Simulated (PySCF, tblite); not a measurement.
# C₄H₁₂Si: bond homolysis, part 3 of 4

tblite 0.8.0 and PySCF 2.14.0. Atoms count from 0.

### 16 Optimising the geometry at PBE0-D3(BJ)/def2-SVP

This step treats C₂H₇Si radical, labelled `CC[SiH2]` (the label fixes atoms and charge, not where charge and spin sit).

The job: settings as JSON, then the geometry in Å.

```
{"job": {"xc": "PBE0", "basis": "def2-SVP", "d3": "d3bj", "grid": 1, "kind": "geom"}, "charge": 0, "multiplicity": 2}
Si    -0.025808     0.543921     0.002830
C     -1.589201    -0.508337     0.235814
C     -2.859748     0.333044     0.136125
H      0.067760     1.128350    -1.330219
H      0.156665     1.534094     1.058176
H     -1.627859    -1.298687    -0.516687
H     -1.569278    -1.006298     1.207357
H     -2.928027     0.813327    -0.838222
H     -2.868393     1.110058     0.898270
H     -3.746828    -0.284782     0.272457
```

The log of the run:

```text
step   0  E = -369.49402313  max force = 0.023999
step   1  E = -369.49637789  max force = 0.003452
step   2  E = -369.49649949  max force = 0.001016
step   3  E = -369.49651099  max force = 0.000134
optimisation converged
```

It took 9.3 s on 1 thread of Arm Neoverse V2, shared host.

Along the way:

| step | energy from step 0 (eV) | largest force component (eV/Å) |
| --- | --- | --- |
| 0 | 0.0000 | 1.2341 |
| 1 | -0.0641 | 0.1775 |
| 2 | -0.0674 | 0.0522 |
| 3 | -0.0677 | 0.0069 |

Close pairs (by a distance rule), those that changed most:

| bond | before (Å) | after (Å) | change (Å) |
| --- | --- | --- | --- |
| Si0–H3 | 1.459 | 1.500 | +0.041 |
| Si0–H4 | 1.459 | 1.500 | +0.041 |
| C2–H8 | 1.088 | 1.101 | +0.013 |
| C2–H7 | 1.088 | 1.101 | +0.013 |
| C2–H9 | 1.090 | 1.102 | +0.013 |
| C1–H5 | 1.092 | 1.103 | +0.011 |
| C1–H6 | 1.092 | 1.103 | +0.011 |
| Si0–C1 | 1.899 | 1.892 | -0.007 |

The final coordinates are the input of the step that follows.

```
                         at the end point                 value
  point group (found at 0.08 Å tolerance)                    Cs
rotational constants (GHz, main isotopes)  24.399, 5.052, 4.661
                        dipole moment (D)                  0.94
                                     ⟨S²⟩                 0.752
```

### 17 Single point (C2H7Si radical): M06-2X/def2-TZVP

Geometry: PBE0-D3(BJ)/def2-SVP.

The job: settings as JSON, then the geometry in Å.

```
{"job": {"kind": "sp", "xc": "M06-2X", "basis": "def2-TZVP", "grid": 3}, "charge": 0, "multiplicity": 2}
Si     0.005488     0.466304     0.015980
C     -1.603140    -0.504451     0.239722
C     -2.863340     0.354436     0.128861
H      0.078927     1.105202    -1.338913
H      0.162884     1.521430     1.070182
H     -1.617615    -1.311677    -0.512224
H     -1.561399    -1.007157     1.220859
H     -2.936071     0.843207    -0.855342
H     -2.880644     1.149165     0.891085
H     -3.774388    -0.251310     0.263900
```

The log of the run:

```text
coarse grid: 34080 points
cycle   1  E = -369.8097411526  dE =  9.111e-03  |g| = 1.791e-01  |ddm| = 1.510e+00
cycle   2  E = -369.8192371834  dE = -9.496e-03  |g| = 1.400e-01  |ddm| = 2.761e-01
cycle   3  E = -369.8292948491  dE = -1.006e-02  |g| = 2.989e-02  |ddm| = 1.128e-01
cycle   4  E = -369.8299321200  dE = -6.373e-04  |g| = 6.823e-03  |ddm| = 5.097e-02
cycle   5  E = -369.8299741069  dE = -4.199e-05  |g| = 2.761e-03  |ddm| = 1.355e-02
cycle   6  E = -369.8299827437  dE = -8.637e-06  |g| = 1.236e-03  |ddm| = 6.126e-03
final grid: 116072 points
cycle   7  E = -369.8303132187  dE = -6.770e-06  |g| = 1.482e-03  |ddm| = 7.941e-03
cycle   8  E = -369.8303135235  dE = -3.048e-07  |g| = 1.334e-03  |ddm| = 1.883e-03
cycle   9  E = -369.8303143949  dE = -8.715e-07  |g| = 1.699e-04  |ddm| = 8.940e-04
cycle  10  E = -369.8303144250  dE = -3.008e-08  |g| = 6.793e-05  |ddm| = 2.653e-04
cycle  11  E = -369.8303144327  dE = -7.704e-09  |g| = 2.817e-05  |ddm| = 1.877e-04
converged SCF energy = -369.8303144327
```

It took 15 s on 1 thread of Arm Neoverse V2, shared host; peak memory 0.75 GiB.

### 18 Geometry optimisation with GFN2-xTB

This step treats C₄H₁₁Si radical, labelled `C[CH][SiH2]CC` (the label fixes atoms and charge, not where charge and spin sit).

The job: settings as JSON, then the geometry in Å.

```
{"job": {"kind": "relax", "xc": "GFN2-xTB", "basis": "xTB"}, "charge": 0, "multiplicity": 2}
C      2.883200     0.076400    -0.009600
C      1.526100    -0.637400     0.143500
Si     0.035400     0.457800     0.024900
C     -1.587300    -0.491600     0.223700
C     -2.854800     0.334500     0.146800
H      2.985200     0.869400     0.745200
H      2.938700     0.573400    -1.001900
H      3.736300    -0.593400     0.091300
H      1.446700    -1.456900    -0.585300
H      0.004800     1.132600    -1.316300
H      0.085500     1.547900     1.047900
H     -1.603300    -1.321900    -0.507600
H     -1.551200    -1.008600     1.242100
H     -2.919600     0.827100    -0.856900
H     -2.880000     1.151500     0.897100
H     -3.768400    -0.265000     0.290900
```

The log of the run:

```text
step      E/eV     max force
  0    -429.89347    2.107
  1    -430.04128    1.370
  2    -430.10348    0.964
  3    -430.14311    0.690
  4    -430.17616    0.447
  5    -430.19182    0.461
  6    -430.21118    0.392
  7    -430.22861    0.366
  8    -430.24428    0.333
  9    -430.25693    0.249
 10    -430.26728    0.236
 11    -430.27492    0.197
 12    -430.28138    0.229
 13    -430.28646    0.169
 14    -430.29024    0.147
 15    -430.29341    0.137
 16    -430.29577    0.119
 17    -430.29713    0.085
 18    -430.29796    0.084
 19    -430.29875    0.097
 20    -430.29964    0.078
 21    -430.30052    0.063
 22    -430.30081    0.058
 23    -430.30107    0.060
 24    -430.30141    0.066
 25    -430.30192    0.066
 26    -430.30237    0.048
 27    -430.30266    0.034
 28    -430.30286    0.035
 29    -430.30316    0.058
 30    -430.30370    0.095
 31    -430.30450    0.109
 32    -430.30534    0.081
 33    -430.30606    0.071
 34    -430.30680    0.077
 35    -430.30762    0.089
 36    -430.30836    0.084
 37    -430.30884    0.055
 38    -430.30912    0.049
 39    -430.30936    0.041
 40    -430.30962    0.039
 41    -430.30984    0.030
 42    -430.31002    0.028
 43    -430.31019    0.034
 44    -430.31041    0.045
 45    -430.31071    0.043
 46    -430.31099    0.033
 47    -430.31122    0.039
 48    -430.31143    0.037
 49    -430.31166    0.038
 50    -430.31189    0.032
 51    -430.31210    0.031
 52    -430.31227    0.030
 53    -430.31244    0.039
 54    -430.31262    0.037
 55    -430.31282    0.037
 56    -430.31301    0.034
 57    -430.31321    0.043
 58    -430.31348    0.046
 59    -430.31391    0.047
 60    -430.31434    0.069
 61    -430.31520    0.090
 62    -430.31599    0.096
 63    -430.31772    0.117
 64    -430.31842    0.098
 65    -430.32030    0.105
 66    -430.32174    0.124
 67    -430.32240    0.075
 68    -430.32321    0.065
 69    -430.32440    0.080
 70    -430.32498    0.052
 71    -430.32549    0.036
 72    -430.32571    0.032
 73    -430.32589    0.039
 74    -430.32610    0.039
 75    -430.32633    0.048
 76    -430.32657    0.044
 77    -430.32679    0.043
 78    -430.32703    0.044
 79    -430.32723    0.057
 80    -430.32747    0.029
 81    -430.32761    0.024
 82    -430.32772    0.023
 83    -430.32779    0.024
 84    -430.32791    0.023
 85    -430.32801    0.021
 86    -430.32807    0.025
 87    -430.32811    0.015
 88    -430.32816    0.021
 89    -430.32823    0.017
 90    -430.32828    0.014
 91    -430.32832    0.013
 92    -430.32835    0.017
 93    -430.32838    0.016
 94    -430.32843    0.020
 95    -430.32849    0.015
 96    -430.32854    0.016
 97    -430.32858    0.015
 98    -430.32863    0.017
 99    -430.32871    0.023
100    -430.32883    0.027
101    -430.32895    0.021
102    -430.32903    0.018
103    -430.32909    0.018
104    -430.32915    0.020
105    -430.32921    0.015
106    -430.32924    0.017
107    -430.32926    0.009
```

Step by step: (not every step is listed)

| step | energy from step 0 (eV) | largest force (eV/Å) |
| --- | --- | --- |
| 0 | 0.0000 | 2.1068 |
| 1 | -0.1478 | 1.3699 |
| 2 | -0.2100 | 0.9644 |
| 3 | -0.2496 | 0.6896 |
| 4 | -0.2827 | 0.4466 |
| 5 | -0.2984 | 0.4608 |
| 6 | -0.3177 | 0.3922 |
| 7 | -0.3351 | 0.3657 |
| 8 | -0.3508 | 0.3326 |
| 17 | -0.4037 | 0.0853 |
| 26 | -0.4089 | 0.0481 |
| 35 | -0.4142 | 0.0893 |
| 44 | -0.4169 | 0.0451 |
| 53 | -0.4190 | 0.0389 |
| 62 | -0.4225 | 0.0960 |
| 71 | -0.4320 | 0.0358 |
| 80 | -0.4340 | 0.0293 |
| 89 | -0.4348 | 0.0172 |
| 98 | -0.4352 | 0.0169 |
| 102 | -0.4356 | 0.0179 |
| 103 | -0.4356 | 0.0175 |
| 104 | -0.4357 | 0.0197 |
| 105 | -0.4357 | 0.0149 |
| 106 | -0.4358 | 0.0172 |
| 107 | -0.4358 | 0.0093 |

Distances of close pairs at the start and the end, largest changes first:

```csv
bond,before (Å),after (Å),change (Å)
C0–C1,1.541,1.477,-0.064
C3–H12,1.143,1.091,-0.051
C4–H13,1.120,1.088,-0.032
Si2–H9,1.502,1.477,-0.025
Si2–H10,1.496,1.473,-0.022
C4–H14,1.110,1.088,-0.022
C1–H8,1.100,1.081,-0.018
C0–H6,1.111,1.094,-0.017
```

The next job starts from the end point, and lists it.

### 19 Vibrational analysis with GFN2-xTB

The job: settings as JSON, then the geometry in Å.

```
{"job": {"kind": "ir", "xc": "GFN2-xTB", "basis": "xTB"}, "charge": 0, "multiplicity": 2}
C      2.871060     0.060360    -0.059199
C      1.488086    -0.441160    -0.190181
Si    -0.011354     0.623628    -0.011651
C     -1.535811    -0.502344     0.155004
C     -2.840519     0.280949     0.196349
H      2.889749     1.119771     0.180843
H      3.431421    -0.098625    -0.985465
H      3.411540    -0.486685     0.719029
H      1.405313    -1.493215    -0.426050
H     -0.201354     1.508777    -1.178112
H      0.110830     1.487969     1.175333
H     -1.571406    -1.202786    -0.681076
H     -1.457112    -1.106662     1.060485
H     -2.979042     0.844603    -0.723971
H     -2.839056     0.985385     1.025369
H     -3.695071    -0.383944     0.318782
```

The log of the run:

```text
mode    cm-1     km/mol
  1      35.2      0.17
  2      54.7      0.29
  3      97.9      3.00
  4     116.3      0.88
  5     223.7      0.27
  6     273.4      3.23
  7     296.1      0.40
  8     445.4     23.99
  9     492.1     62.93
 10     554.8      4.28
 11     698.5     53.59
 12     719.3    188.94
 13     740.0     58.47
 14     768.5    160.56
 15     810.2    214.19
 16     944.0      1.96
 17     982.0     12.13
 18     998.4     12.30
 19    1022.9      8.55
 20    1082.9     14.05
 21    1163.1      2.29
 22    1247.9      2.95
 23    1295.7      1.84
 24    1298.5      3.23
 25    1384.7      7.41
 26    1421.3      0.11
 27    1464.8      2.63
 28    1479.1     10.79
 29    1492.1      0.53
 30    1515.0      0.58
 31    1517.5      2.70
 32    2126.7    387.16
 33    2170.2    211.09
 34    2918.7     19.35
 35    2949.8     30.61
 36    2966.5     51.81
 37    2981.5     30.66
 38    3003.4     66.30
 39    3023.5     63.51
 40    3031.4     30.57
 41    3042.7      3.38
 42    3054.1     71.37
ZPE 346.346  H(298)-E 371.965  G(298)-E 259.611 kJ/mol  S 376.84 J/(mol K)
```

Which atoms move in the most intense modes:

```csv
cm⁻¹,km/mol,atoms
719,188.9,"H10 27 %, H9 24 %, C1 16 %, Si2 15 %"
768,160.6,"Si2 42 %, C1 22 %"
810,214.2,"H10 48 %, H9 46 %"
2127,387.2,"H9 82 %, H10 14 %"
2170,211.1,"H10 83 %, H9 15 %"
3003,66.3,H15 84 %
3024,63.5,"H13 54 %, H14 36 %"
3054,71.4,"H8 71 %, H5 21 %"
```

### 20 Relaxing the molecule at PBE0-D3(BJ)/def2-SVP

This step treats C4H11Si radical, labelled `C[CH][SiH2]CC` (the label fixes atoms and charge, not where charge and spin sit).

The job, as its differences from that of step 19:

```diff
@@ -1,2 +1,2 @@
-{"job": {"kind": "ir", "xc": "GFN2-xTB", "basis": "xTB"}, "charge": 0, "multiplicity": 2}
+{"job": {"xc": "PBE0", "basis": "def2-SVP", "d3": "d3bj", "grid": 1, "kind": "geom"}, "charge": 0, "multiplicity": 2}
 C      2.871060     0.060360    -0.059199
```

The log of the run:

```text
step   0  E = -447.96991386  max force = 0.023027
step   1  E = -447.97264225  max force = 0.005429
step   2  E = -447.97287701  max force = 0.000697
step   3  E = -447.97289985  max force = 0.000315
step   4  E = -447.97290817  max force = 0.000166
optimisation converged
```

It took 41 s on 1 thread of Arm Neoverse V2, shared host.

Step by step:

```
step  energy from step 0 (eV)  largest force component (eV/Å)
   0                   0.0000                          1.1841
   1                  -0.0742                          0.2792
   2                  -0.0806                          0.0358
   3                  -0.0813                          0.0162
   4                  -0.0815                          0.0085
```

Distances of close pairs at the start and the end, largest changes first:

```csv
bond,before (Å),after (Å),change (Å)
Si2–H10,1.473,1.502,+0.029
Si2–H9,1.477,1.505,+0.029
C1–H8,1.081,1.098,+0.017
Si2–C3,1.903,1.886,-0.016
C0–H5,1.086,1.101,+0.014
C4–H14,1.088,1.102,+0.014
C4–H13,1.088,1.102,+0.014
C3–H11,1.091,1.104,+0.013
```

The final coordinates are the input of the step that follows.

```csv
at the end point,value
point group (found at 0.08 Å tolerance),C1
"rotational constants (GHz, main isotopes)","14.196, 1.498, 1.418"
dipole moment (D),0.90
⟨S²⟩,0.755
```

### 21 Single point (C₄H₁₁Si radical, C[CH][SiH2]CC): M06-2X/def2-TZVP

Geometry: PBE0-D3(BJ)/def2-SVP.

The job: settings as JSON, then the geometry in Å.

```
{"job": {"kind": "sp", "xc": "M06-2X", "basis": "def2-TZVP", "grid": 3}, "charge": 0, "multiplicity": 2}
C      2.899295     0.062504    -0.071074
C      1.506313    -0.448951    -0.193617
Si    -0.027456     0.583316    -0.051747
C     -1.561243    -0.492990     0.165284
C     -2.870654     0.286424     0.244484
H      2.943019     1.131242     0.188598
H      3.463923    -0.072565    -1.012947
H      3.467683    -0.490362     0.699681
H      1.408049    -1.518638    -0.423412
H     -0.205591     1.449930    -1.269362
H      0.113238     1.528899     1.107088
H     -1.586408    -1.207543    -0.676310
H     -1.415989    -1.103869     1.073214
H     -3.042447     0.880634    -0.667029
H     -2.873417     0.988272     1.093610
H     -3.738105    -0.380705     0.369024
```

The log of the run:

```text
coarse grid: 54328 points
cycle   1  E = -448.4111372508  dE =  2.200e-01  |g| = 2.176e-01  |ddm| = 1.870e+00
cycle   2  E = -448.4276302827  dE = -1.649e-02  |g| = 1.576e-01  |ddm| = 2.897e-01
cycle   3  E = -448.4402881446  dE = -1.266e-02  |g| = 3.349e-02  |ddm| = 1.273e-01
cycle   4  E = -448.4411113443  dE = -8.232e-04  |g| = 8.401e-03  |ddm| = 3.726e-02
cycle   5  E = -448.4411732315  dE = -6.189e-05  |g| = 4.471e-03  |ddm| = 1.069e-02
cycle   6  E = -448.4411905785  dE = -1.735e-05  |g| = 1.583e-03  |ddm| = 6.198e-03
cycle   7  E = -448.4411928939  dE = -2.315e-06  |g| = 3.454e-04  |ddm| = 2.362e-03
final grid: 183544 points
cycle   8  E = -448.4421532813  dE = -1.072e-05  |g| = 1.305e-03  |ddm| = 1.190e-02
cycle   9  E = -448.4421536463  dE = -3.650e-07  |g| = 9.975e-04  |ddm| = 1.675e-03
cycle  10  E = -448.4421541059  dE = -4.596e-07  |g| = 1.844e-04  |ddm| = 6.899e-04
cycle  11  E = -448.4421541313  dE = -2.537e-08  |g| = 6.848e-05  |ddm| = 1.956e-04
cycle  12  E = -448.4421541372  dE = -5.866e-09  |g| = 2.633e-05  |ddm| = 1.048e-04
converged SCF energy = -448.4421541372
```

Run time: 48 s. Hardware: 1 thread of Arm Neoverse V2, shared host; peak memory 0.93 GiB.

### 22 Optimising the geometry with GFN2-xTB

This step treats C4H11Si radical, labelled `CC[SiH]CC` (the label fixes atoms and charge, not where charge and spin sit).

The job: settings as JSON, then the geometry in Å.

```
{"job": {"kind": "relax", "xc": "GFN2-xTB", "basis": "xTB"}, "charge": 0, "multiplicity": 2}
C      2.883200     0.076400    -0.009600
C      1.526100    -0.637400     0.143500
Si     0.035400     0.457800     0.024900
C     -1.587300    -0.491600     0.223700
C     -2.854800     0.334500     0.146800
H      2.985200     0.869400     0.745200
H      2.938700     0.573400    -1.001900
H      3.736300    -0.593400     0.091300
H      1.503500    -1.154900     1.148000
H      1.428400    -1.452800    -0.578800
H      0.085500     1.547900     1.047900
H     -1.603300    -1.321900    -0.507600
H     -1.551200    -1.008600     1.242100
H     -2.919600     0.827100    -0.856900
H     -2.880000     1.151500     0.897100
H     -3.768400    -0.265000     0.290900
```

The log of the run:

```text
step      E/eV     max force
  0    -430.47731    1.741
  1    -430.59852    0.464
  2    -430.61423    0.237
  3    -430.62168    0.223
  4    -430.62845    0.159
  5    -430.63213    0.131
  6    -430.63460    0.086
  7    -430.63579    0.093
  8    -430.63644    0.052
  9    -430.63674    0.045
 10    -430.63694    0.040
 11    -430.63713    0.043
 12    -430.63733    0.040
 13    -430.63750    0.031
 14    -430.63765    0.041
 15    -430.63781    0.036
 16    -430.63796    0.034
 17    -430.63808    0.023
 18    -430.63817    0.026
 19    -430.63824    0.029
 20    -430.63831    0.025
 21    -430.63836    0.019
 22    -430.63840    0.012
 23    -430.63842    0.010
 24    -430.63845    0.012
 25    -430.63847    0.017
 26    -430.63851    0.020
 27    -430.63855    0.019
 28    -430.63859    0.017
 29    -430.63864    0.024
 30    -430.63870    0.026
 31    -430.63875    0.020
 32    -430.63879    0.013
 33    -430.63882    0.014
 34    -430.63885    0.015
 35    -430.63889    0.018
 36    -430.63893    0.019
 37    -430.63897    0.017
 38    -430.63900    0.012
 39    -430.63902    0.011
 40    -430.63904    0.011
 41    -430.63906    0.012
 42    -430.63908    0.008
```

The steps of the relaxation: (not every step is listed)

```csv
step,energy from step 0 (eV),largest force (eV/Å)
0,0.0000,1.7408
1,-0.1212,0.4645
2,-0.1369,0.2366
3,-0.1444,0.2226
4,-0.1511,0.1588
5,-0.1548,0.1312
6,-0.1573,0.0860
7,-0.1585,0.0927
8,-0.1591,0.0520
10,-0.1596,0.0397
12,-0.1600,0.0404
14,-0.1603,0.0408
16,-0.1607,0.0343
18,-0.1609,0.0262
20,-0.1610,0.0246
22,-0.1611,0.0117
24,-0.1611,0.0122
26,-0.1612,0.0201
28,-0.1613,0.0168
30,-0.1614,0.0256
32,-0.1615,0.0133
34,-0.1615,0.0146
36,-0.1616,0.0189
37,-0.1617,0.0175
38,-0.1617,0.0124
39,-0.1617,0.0110
40,-0.1617,0.0108
41,-0.1617,0.0119
42,-0.1618,0.0084
```

Distances of close pairs at the start and the end, largest changes first:

```csv
bond,before (Å),after (Å),change (Å)
C1–Si2,1.854,1.904,+0.051
C3–H12,1.143,1.094,-0.049
C1–H8,1.130,1.094,-0.036
C4–H13,1.120,1.088,-0.032
Si2–H10,1.496,1.469,-0.026
C0–H6,1.111,1.088,-0.024
C4–H14,1.110,1.088,-0.022
C0–C1,1.541,1.523,-0.018
```

The final coordinates are the input of the step that follows.

(Continued in part 4 of 4.)
